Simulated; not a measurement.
# Co3Ir: magnetic states

One table from this session's results is given with a row withheld; the runs are named, their logs left out.

Method: DFT PBE, scalar-relativistic, plane waves, PAW.

1 further run of the same task is left out (it didn't finish).

**Starting point**

The structure is cubic, space group Pm-3m (No. 221). Conventional cell: a = 3.583 Å, b = 3.583 Å, c = 3.583 Å, α = 90.00°, β = 90.00°, γ = 90.00°. Around Co (site symmetry 4/mmm) lie 8 Co at 2.53 Å and 4 Ir at 2.53 Å. Ir (site symmetry m-3m) is surrounded by 12 Co at 2.53 Å.

As a file:

```
Co Ir
1.0
     3.58256    0.00000    0.00000
     0.00000    3.58256    0.00000
     0.00000    0.00000    3.58256
Co Ir
3 1
Direct
  0.00000 0.50000 0.50000
  0.50000 0.00000 0.50000
  0.50000 0.50000 0.00000
  0.00000 0.00000 0.00000
```

The structure comes from the Materials Project (structure only); it is used as listed.

Set-up of the first run:

input.yaml reads:

```yaml
crystal:
  lattice:
    - [3.582561, 0.0, 0.0]
    - [0.0, 3.582561, 0.0]
    - [0.0, 0.0, 3.582561]
  atoms:
    - { symbol: Co, position: [0.0, 0.5, 0.5], spin: 3.0 }
    - { symbol: Co, position: [0.5, 0.0, 0.5], spin: 3.0 }
    - { symbol: Co, position: [0.5, 0.5, 0.0], spin: 3.0 }
    - { symbol: Ir, position: [0.0, 0.0, 0.0], spin: 1.0 }
basis:
  ecutwfc: 420
kpoints:
  mp_grid: { grid: [6, 6, 6] }
hamiltonian:
  xc: pbe
scf:
  occupations: { method: gaussian, width: 0.1 }
output:
  forces: true
  stress: true
  eigenvalues: true
  populations: true
magnetization:
  spin_polarized: true
```

On the command line:

```console
> dft run input.yaml --threads 1 --pin off --max-ram 2560MiB --backend cpu --events-out ev --progress --plain --runs-dir out
```

Among the steps run: A first look at the start; The base run, for reference; Magnetic start: no spin polarisation; Magnetic start: ferromagnetic; Magnetic start: large parallel starting moments; Start: ferrimagnetic in the cell, signs ++--; Magnetic start: ferrimagnetic in the cell, signs ++-+; Magnetic start: ferrimagnetic in the cell, signs +++-; Start: antiferromagnetic, doubled cell, propagation vector (0, 0, 1/2); Start: antiferromagnetic, doubled cell, propagation vector (0, 1/2, 1/2); Magnetic start: antiferromagnetic, doubled cell, propagation vector (1/2, 1/2, 1/2); Magnetic start: small parallel starting moments.

One of the session's tables, all rows but one given; the rest of the session is left out.

It belongs to the step «Which state is lowest». 

| start | energy above the lowest (meV/atom) | pressure (GPa) |
| --- | --- | --- |
| ferromagnetic | 0.00 | 7.9 |
| large parallel starting moments | 0.00 | 7.9 |
| ferrimagnetic in the cell, signs ++-- | 0.00 | 7.9 |
| ferrimagnetic in the cell, signs ++-+ | 0.00 | 7.9 |
| ferrimagnetic in the cell, signs +++- | 0.00 | 7.9 |
| small parallel starting moments | 0.00 | 7.9 |
| antiferromagnetic, doubled cell, propagation vector (0, 0, 1/2) | ? | ? |
| antiferromagnetic, doubled cell, propagation vector (0, 1/2, 1/2) | 29.1 | 3.7 |
| antiferromagnetic, doubled cell, propagation vector (1/2, 1/2, 1/2) | 52.1 | -0.3 |
| no spin | 53.2 | -1.1 |

Estimate the missing values for antiferromagnetic, doubled cell, propagation vector (0, 0, 1/2).

As computed: energy above the lowest (meV/atom): 21.4; pressure (GPa): 4.2. In the column «energy above the lowest (meV/atom)» it lies between small parallel starting moments (0.00) and antiferromagnetic, doubled cell, propagation vector (0, 1/2, 1/2) (29.1).

To keep in mind: Only these starts were tried, so a lower state is not ruled out. Warnings in the runs' records: seeded moment not kept.

Timing: 12 of the runs behind this (PBE single point; inputs of 4 to 8 atoms) took 6.3 s to 6.6 min of wall time each (median 49 s), on one thread of Arm Neoverse V2. The hosts were shared with other jobs. The program was a development build.
